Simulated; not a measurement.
# Sr2Ti2B: one candidate structure, part 3 of 3

Where does Sr2Ti2B go from the start given, ThCr2Si2 type (I4/mmm, No. 139)?

DFT PBE, scalar-relativistic, plane waves, PAW. Earlier steps stand in the parts before.

### 4 The relaxation

The input, input.yaml:

```yaml
crystal:
  lattice:
    - [-2.0548031645, 2.0548031645, 7.2766227353]
    - [2.0548031645, -2.0548031645, 7.2766227353]
    - [2.0548031645, 2.0548031645, -7.2766227353]
  atoms:
    - { symbol: Sr, position: [0.25, 0.75, 0.5] }
    - { symbol: Sr, position: [0.75, 0.25, 0.5] }
    - { symbol: Ti, position: [0.5665260523, 0.5665260523, 0.0] }
    - { symbol: Ti, position: [0.4334739477, 0.4334739477, 0.0] }
    - { symbol: B, position: [0.0, 0.0, 0.0] }
basis:
  ecutwfc: 420
kpoints:
  mp_grid: { grid: [14, 14, 14] }
hamiltonian:
  xc: pbe
scf:
  occupations: { method: gaussian, width: 0.1 }
output:
  forces: true
  stress: true
  eigenvalues: true
relax:
  adjacent_minimum: "off"
  f_tol: 0.01
  max_steps: 80
  cell: { stress_tol: 0.05 }
```

Command:

```bash
dft run input.yaml --threads 1 --pin off --max-ram 2560MiB --backend cpu --events-out ev --progress --plain --runs-dir out
```

The log of the run:

```text
Warning: RAYON_NUM_THREADS=1 ignored (pool sized by the plan → 1); use --threads N
basis.fft_grid_basis auto: the FFT boxes are laid along the combinations [[1, 0, 1], [0, 1, 1], [0, 0, 1]] of the cell's own vectors, 4.110, 4.110 and 7.835 Å long. The dense box has 30×30×54 points. Along the cell's own vectors, as sized, it would have 54×54×54, 3.24 times as many. Of the 16 symmetry operations that the crystal satisfies within crystal.symmetry.tolerance (time reversal apart; of a slab, those that keep its plane) the dense box along the cell's own vectors carries 16, and the one as laid loses 12 of those. basis.fft_grid_basis: typed keeps the cell's own vectors: state it where this run's energies or levels are differenced outside the engine with another run's, or held beside a run that keeps those vectors.
Engine: dft, aarch64-unknown-linux-gnu
Pseudopotentials: kind: paw
Pseudopotential: Sr, paw, valence charge 10, recommended cutoff 420 eV (normal), Sr.paw
Pseudopotential: Ti, paw, valence charge 12, recommended cutoff 420 eV (normal), Ti.paw
Pseudopotential: B, paw, valence charge 3, recommended cutoff 420 eV (normal), B.paw
Functional definition: PBE
  parameter kappa = 0.804
  parameter beta = 0.06672455060314922
  exchange = pbe_x(kappa = kappa, mu = beta*pi^2/3)
  correlation = pbe_c(beta = beta)
Crystal: 5 atoms, lattice volume = 122.894 Å³
Basis set: ecut = 420 eV, 2389 PW (Γ), FFT grids on a1+a3, a2+a3, a3, exchange–correlation on 60×60×108 points (8 copies of the dense FFT grid, shifted against one another)
Bands: 29, of which v1, the nominal top of the filled ones, is band 24 counted from 1 (23 counted from 0)
Symmetry: 16 space group operations
Space group: I4/mmm (ITA 139), of the structure as read, at distance tolerance 5.0e-5 Å
k-points: 244 of 2744
Non-local potential: Sr, projectors of the file, l = 0: 3, l = 1: 2, l = 2: 2
Non-local potential: Ti, projectors of the file, l = 0: 3, l = 1: 2, l = 2: 3, l = 3: 1
Non-local potential: B, projectors of the file, l = 0: 2, l = 1: 2, l = 2: 1
PAW form: soft (Blöchl's): semilocal exchange-correlation on the pseudo side does not see the compensation charge
PAW one-centre angular grid: Sr, 110 points (default); XC on 64 Gauss nodes
PAW one-centre angular grid: Ti, 590 points (default); XC on 64 Gauss nodes
PAW one-centre angular grid: B, 110 points (default); XC on 64 Gauss nodes
Initial density: superposition of atomic densities (neutral atoms: chi_scale 0, normalization atom), corrected by the library's trained network
Initial wavefunctions: pseudopotential atomic-orbital guess
Functional: x = pbe(κ = 0.804, μ = 0.2195149727645171), c = pbe(β = 0.06672455060314922)
SCF iter   1: F=—  HF=-12236.125985 eV  |F-HF|=—  |Δ(HF+E_count)|=         —  Δρ=3.80e-2  dr2=6.05e0  ethr=1.77e-3  ⟨swp⟩=10.8  Hψ=45404  notcnv=0
preconditioner: auto → Kerker (q_TF=auto, 2.324 Å⁻¹)  [metal: Δε(μ)=0.001 eV  Ē_g=2.732 eV  σ=0.100 eV  W_gap=0.00  n_scr=24 (ndim 8)  ℏωp=13.0 eV  f_vac=0.000  D(μ)=6.46/eV (n_scr^D=54)]
SCF iter   2: F=—  HF=-12235.709934 eV  |F-HF|=—  |Δ(HF+E_count)|=   4.16e-1  Δρ=1.50e-2  dr2=1.07e0  ethr=1.77e-3  ⟨swp⟩=3.0  Hψ=11292  notcnv=0  defer=141
SCF iter   3: F=—  HF=-12235.623156 eV  |F-HF|=—  |Δ(HF+E_count)|=   8.68e-2  Δρ=1.84e-3  dr2=6.90e-3  ethr=1.77e-3  ⟨swp⟩=2.9  Hψ=10208  notcnv=0  defer=141
SCF iter   4: F=—  HF=-12235.622543 eV  |F-HF|=—  |Δ(HF+E_count)|=   6.13e-4  Δρ=7.01e-4  dr2=1.19e-3  ethr=1.47e-5  ⟨swp⟩=2.0  Hψ=9456  notcnv=0  defer=145
SCF iter   5: F=—  HF=-12235.622413 eV  |F-HF|=—  |Δ(HF+E_count)|=   1.30e-4  Δρ=1.88e-4  dr2=9.58e-5  ethr=2.53e-6  ⟨swp⟩=2.0  Hψ=8607  notcnv=0  defer=145
SCF iter   6: F=—  HF=-12235.622279 eV  |F-HF|=—  |Δ(HF+E_count)|=   1.34e-4  Δρ=6.66e-5  dr2=1.28e-5  ethr=2.04e-7  ⟨swp⟩=2.0  Hψ=8863  notcnv=0  defer=138
SCF iter   7: F=—  HF=-12235.622278 eV  |F-HF|=—  |Δ(HF+E_count)|=   1.17e-6  Δρ=1.86e-5  dr2=7.96e-7  ethr=2.73e-8  ⟨swp⟩=2.0  Hψ=8756  notcnv=0  defer=138
SCF iter   8: F=-12235.622278 eV  HF=-12235.622278 eV  |F-HF|=2.18e-8  |Δ(HF+E_count)|=   2.68e-8  Δρ=5.53e-6  dr2=4.64e-8  ethr=2.13e-10  ⟨swp⟩=11.8  Hψ=38312  notcnv=0
SCF 1 converged in 8 iterations: F = -12235.622278 eV  dr2 = 4.64e-8
relax step   1: F+E_penalty+E_count = -12235.62227824 eV  Δ(F+E_penalty+E_count) = +0.000e0 eV  max|allowed force component| = 8.330e-3 eV/Å  Δτ_max = 0.0000 Å  P = +0.018 GPa  Ω = 122.894 Å³  (8 SCF iters, dr2 threshold 1.00e-7 eV, accepted)
Crystal: 5 atoms, lattice volume = 123.011 Å³
Basis set: ecut = 420 eV, 2405 PW (Γ), FFT grids on a1+a3, a2+a3, a3, exchange–correlation on 60×60×108 points (8 copies of the dense FFT grid, shifted against one another)
Initial density: handed on by an earlier stage of this run
Initial wavefunctions: those handed on with the density
iter 1 solved again at ethr=1.37e-7 eV; its pass at ethr=3.10e-3 eV (dr2=6.45e-5 eV) is discarded
SCF iter   1: F=—  HF=-12235.622415 eV  |F-HF|=—  |Δ(HF+E_count)|=         —  Δρ=2.05e-4  dr2=5.53e-5  ethr=1.37e-7  ⟨swp⟩=3.2  Hψ=41653  notcnv=0
preconditioner: auto → Kerker (q_TF=auto, 2.324 Å⁻¹)  [metal: Δε(μ)=0.004 eV  Ē_g=2.810 eV  σ=0.100 eV  W_gap=0.02  n_scr=24 (ndim 8)  ℏωp=13.0 eV  f_vac=0.000  D(μ)=5.66/eV (n_scr^D=50)]
SCF iter   2: F=—  HF=-12235.622287 eV  |F-HF|=—  |Δ(HF+E_count)|=   1.28e-4  Δρ=9.73e-5  dr2=1.12e-5  ethr=1.18e-7  ⟨swp⟩=1.3  Hψ=7919  notcnv=0
SCF iter   3: F=—  HF=-12235.622278 eV  |F-HF|=—  |Δ(HF+E_count)|=   8.23e-6  Δρ=1.75e-5  dr2=4.27e-7  ethr=2.39e-8  ⟨swp⟩=1.7  Hψ=8792  notcnv=0
SCF iter   4: F=—  HF=-12235.622278 eV  |F-HF|=—  |Δ(HF+E_count)|=   5.53e-8  Δρ=4.07e-6  dr2=2.64e-8  ethr=9.09e-10  ⟨swp⟩=2.0  Hψ=8561  notcnv=0
iter 5 did not close the SCF: its close was put off for the readings that it lacked (scf_convergence_deferred on its scf_iter line)
SCF iter   5: F=-12235.622278 eV  HF=-12235.622278 eV  |F-HF|=8.42e-10  |Δ(HF+E_count)|=   1.86e-9  Δρ=1.34e-6  dr2=2.67e-9  ethr=5.63e-11  ⟨swp⟩=2.0  Hψ=9061  notcnv=0
SCF iter   6: F=-12235.622278 eV  HF=-12235.622278 eV  |F-HF|=1.09e-11  |Δ(HF+E_count)|=  5.46e-12  Δρ=2.88e-7  dr2=1.25e-10  ethr=5.68e-12  ⟨swp⟩=2.8  Hψ=25754  notcnv=0
SCF 2 converged in 6 iterations: F = -12235.622278 eV  dr2 = 1.25e-10
relax step   2: F+E_penalty+E_count = -12235.62227840 eV  Δ(F+E_penalty+E_count) = -1.586e-7 eV  max|allowed force component| = 8.821e-3 eV/Å  Δτ_max = 0.0012 Å  P = -0.019 GPa  Ω = 123.011 Å³  energy of the carried Pulay correction = -1.911e-5 eV  (6 SCF iters, dr2 threshold 8.90e-9 eV, accepted)
Initial wavefunctions: pseudopotential atomic-orbital guess (no wavefunctions were taken with the density)
iter 1 solved again at ethr=1.42e-5 eV; its pass at ethr=3.10e-3 eV (dr2=6.69e-3 eV) is discarded
SCF iter   1: F=—  HF=-12235.622396 eV  |F-HF|=—  |Δ(HF+E_count)|=         —  Δρ=3.86e-5  dr2=2.65e-7  ethr=1.42e-5  ⟨swp⟩=2.8  Hψ=56601  notcnv=0
eigensolver tolerance schedule: the retry pair's looser diagonalisation over-reported the residual by 25234.38 of it (diagonalisation noise at an unbounded share of the residual, at the tolerance the schedule requests for it); recorded, not acted on — ethr = c·dr2/N_el stays at c = 1.0e-1
preconditioner: auto → Kerker (q_TF=auto, 2.324 Å⁻¹)  [metal: Δε(μ)=0.004 eV  Ē_g=2.811 eV  σ=0.100 eV  W_gap=0.02  n_scr=24 (ndim 8)  ℏωp=13.0 eV  f_vac=0.000  D(μ)=5.66/eV (n_scr^D=50)]
SCF iter   2: F=—  HF=-12235.622294 eV  |F-HF|=—  |Δ(HF+E_count)|=   1.02e-4  Δρ=1.92e-5  dr2=5.48e-8  ethr=5.64e-10  ⟨swp⟩=4.0  Hψ=20267  notcnv=0
SCF iter   3: F=—  HF=-12235.622295 eV  |F-HF|=—  |Δ(HF+E_count)|=   1.23e-6  Δρ=1.34e-5  dr2=2.52e-8  ethr=1.17e-10  ⟨swp⟩=1.0  Hψ=7076  notcnv=0
SCF iter   4: F=—  HF=-12235.622297 eV  |F-HF|=—  |Δ(HF+E_count)|=   1.26e-6  Δρ=7.30e-7  dr2=2.58e-10  ethr=5.36e-11  ⟨swp⟩=2.0  Hψ=11998  notcnv=0
iter 5 did not close the SCF: its close was put off for the readings that it lacked (scf_convergence_deferred on its scf_iter line)
SCF iter   5: F=-12235.622297 eV  HF=-12235.622297 eV  |F-HF|=2.91e-11  |Δ(HF+E_count)|=   1.35e-9  Δρ=2.03e-7  dr2=1.89e-11  ethr=1.00e-12  ⟨swp⟩=1.6  Hψ=7386  notcnv=0
SCF iter   6: F=-12235.622297 eV  HF=-12235.622297 eV  |F-HF|=1.82e-12  |Δ(HF+E_count)|=  3.27e-11  Δρ=3.26e-8  dr2=1.39e-12  ethr=1.00e-12  ⟨swp⟩=4.0  Hψ=27826  notcnv=0
SCF 3 converged in 6 iterations: F = -12235.622297 eV  dr2 = 1.39e-12
relax step   3: F+E_penalty+E_count = -12235.62229655 eV  Δ(F+E_penalty+E_count) = -1.816e-5 eV  max|allowed force component| = 8.807e-3 eV/Å  Δτ_max = 0.0000 Å  P = -0.019 GPa  Ω = 123.011 Å³  stress off target by 2.03e-2 GPa  SCF on the basis re-selected at this cell (its energy is not comparable with the rows above)  (6 SCF iters)
basis re-selected at this cell: Δ(F+E_penalty+E_count) = -1.816e-5 eV, ΔP = +0.000 GPa vs the last step (what re-selecting the basis moved, of the pressure what is left beyond the Pulay correction that the steps carried, after the strain that the cell walked since its last selection, with what the two solves' SCF thresholds leave and, on support functions, any second-order correction that the steps lacked; it is no measure of the basis error at this ecutwfc). This SCF's stress stands 2.03e-2 GPa from its target on what of the cell is left free (relax.cell.stress_tol is 5.00e-2 GPa) and its largest allowed force component is 8.81e-3 eV/Å (relax.f_tol is 1.00e-2 eV/Å): within both
SCF converged after 6 iterations
Free energy (F): -12235.622297 eV
Harris-Foulkes:  -12235.622297 eV  (|F-HF|=1.82e-12)
Internal energy: -12235.593996 eV  (E = F + TS)
E sigma→0 (E₀):  -12235.608146 eV
Entropy (-TS):   -0.028301 eV (-5.660 meV/atom)
Fermi energy:    8.456578 eV
--- Per-component energies (eV) ---
  E_band       = -596.993302
  E_kinetic    = 1082.341199
  E_local      = -3830.574780  (includes V_loc(G=0)·N_el)
  E_nonlocal   = 440.649985
  E_hartree    = 1371.752615
  E_xc         = -569.262163
  E_vxc        = -600.584666  (∫ρ·V_xc dr)
  E_paw        = -7567.508502  (= ΣΔE_a)
  E_vpaw       = -432.330490  (= ΣTr[D̂ρ^β])
  E_aug_tail   = 0.000246  (compensation charges beyond the density's cutoff)
  E_ewald      = -3162.992598
  E_smearing   = -0.028301  (= −TS)
  E_closure    = 0.000000  (closes the sum)
  Σ components = -12235.622297   (vs F -12235.622297, Δ=0.00e0)
--- Forces (eV/Å), atoms counted from 1 ---
  atom   1  Sr     0.00000000     0.00000000     0.00000000
  atom   2  Sr     0.00000000    -0.00000000    -0.00000000
  atom   3  Ti     0.00000000    -0.00000000     0.00880704
  atom   4  Ti    -0.00000000     0.00000000    -0.00880704
  atom   5  B     -0.00000000    -0.00000000     0.00000000
  max |Σ_I F_I| component: 1.02e-17 eV/Å
--- Stress (GPa, compression-positive) ---
       -0.017886      -0.000000       0.000000
       -0.000000      -0.017886      -0.000000
        0.000000      -0.000000      -0.020272
  P = ⅓ Tr σ = -0.0187 GPa (-0.187 kbar)
--- Band table (eV; the first three rows and the last of 244) ---
  k-point 0: bands = ["-48.2756", "-47.2463", "-27.6160", "-26.8389", "-25.6928", "-24.4051", "-24.4051", "-23.8000", "-23.8000", "-22.1693", "-10.4907", "-10.4907", "-9.5373", "-8.7516", "-8.3366", "-8.3366", "2.3930", "6.0798", "6.4382", "7.0810", "7.7074", "7.7074", "8.4840", "8.8961", "9.1123", "9.4307", "9.4307", "9.5711", "9.7722"]
  k-point 1: bands = ["-48.2755", "-47.2462", "-27.5973", "-26.8586", "-25.6928", "-24.4056", "-24.4056", "-23.8003", "-23.8003", "-22.1693", "-10.5160", "-10.3860", "-9.5176", "-8.7706", "-8.4941", "-8.3233", "2.4671", "6.2019", "6.5937", "7.1370", "7.6645", "7.6922", "8.4324", "8.7825", "9.0654", "9.1960", "9.5796", "9.7660", "9.9738"]
  k-point 2: bands = ["-48.2754", "-47.2462", "-27.5445", "-26.9134", "-25.6929", "-24.4068", "-24.4068", "-23.8012", "-23.8010", "-22.1691", "-10.5860", "-10.0861", "-9.4619", "-8.9147", "-8.8234", "-8.2858", "2.6770", "6.4712", "7.0398", "7.2926", "7.5266", "7.6848", "8.1118", "8.3975", "9.0975", "9.5168", "9.8840", "9.9073", "10.1555"]
  k-point 243: bands = ["-48.2756", "-47.2463", "-27.6148", "-26.8389", "-25.6955", "-24.4052", "-24.4052", "-23.8000", "-23.8000", "-22.1671", "-10.4908", "-10.4908", "-9.5408", "-8.7515", "-8.3365", "-8.3365", "2.5459", "5.3914", "6.2732", "7.8351", "7.8351", "7.8986", "8.3130", "8.8405", "8.9714", "9.5959", "9.5959", "9.6180", "10.2122"]
--- Relaxed structure (2 steps of the walk, 2 accepted, 1 SCFs on fresh bases) ---
  F+E_penalty+E_count = -12235.62229655 eV   max|allowed force component| = 8.807e-3 eV/Å   (the final SCF, on the basis selected at the relaxed cell)
  cell:  # Å, volume = 123.0112 Å³
    - [-2.0545470716834577, 2.0545470716834577, 7.285383611447285]
    - [2.0545470716834577, -2.0545470716834577, 7.285383611447285]
    - [2.0545470716834577, 2.0545470716834577, -7.285383611447285]
  atoms:
    - { symbol: Sr, position: [0.25, 0.75, 0.49999999999999994] }
    - { symbol: Sr, position: [0.75, 0.25, 0.49999999999999994] }
    - { symbol: Ti, position: [0.5664411221395903, 0.5664411221395903, -3.333611634884536e-35] }
    - { symbol: Ti, position: [0.43355887786040975, 0.43355887786040975, -4.492751473909865e-35] }
    - { symbol: B, position: [5.959919660124054e-21, 5.9599196601240094e-21, -5.623691780295296e-35] }
```

Run time: 3 min. Hardware: 1 thread of Arm Neoverse V2, shared host; peak memory 0.86 GiB.

The steps of the relaxation:

| step | energy from step 1 (eV/cell) | largest force component (eV/Å) | pressure (GPa) | volume (Å³) |
| --- | --- | --- | --- | --- |
| 1 | 0.0000 | 0.0083 | 0.02 | 122.89 |
| 2 | 0.0000 | 0.0088 | -0.02 | 123.01 |
| 3 | 0.0000 | 0.0088 | -0.02 | 123.01 |

Step 1 is the start. Step 3 repeats the geometry before it on a plane-wave basis chosen anew for that cell, so its energy need not be comparable with the rows above.

Lengths and angles in the start's conventional setting:

|  | before | after | change |
| --- | --- | --- | --- |
| a (Å) | 4.110 | 4.109 | 0.0 % |
| b (Å) | 4.110 | 4.109 | 0.0 % |
| c (Å) | 14.553 | 14.571 | +0.1 % |
| volume (Å³/atom) | 24.58 | 24.60 | +0.1 % |
| shortest distance (Å) | 1.936 | 1.936 | 0.0 % |
| space group (0.01 Å) | I4/mmm | I4/mmm | same |

The run keeps the 16 symmetry operations of the start, so it could not have lowered the symmetry.

### 5 Results

The summary covers parts 1 to 3. Changes of volume or cell count from the first structure of part 1.

Formation energies count from the elements, computed with the same settings in runs not shown here.

| quantity | value |
| --- | --- |
| cell (conventional) | a = 4.109 Å, b = 4.109 Å, c = 14.571 Å, α = 90.00°, β = 90.00°, γ = 90.00° |
| space group | I4/mmm (No. 139) |
| volume | 24.60 Å³/atom |
| gap on the mesh | none (metal) |
| formation energy from the elements | +1.617 eV/atom |

In words: The space group stayed I4/mmm, and from the first guess the volume went from 19.73 to 24.60 Å³/atom. The formation energy of +1.62 eV/atom is positive, so the elements lie lower than this structure; another structure of the compound can lie lower.
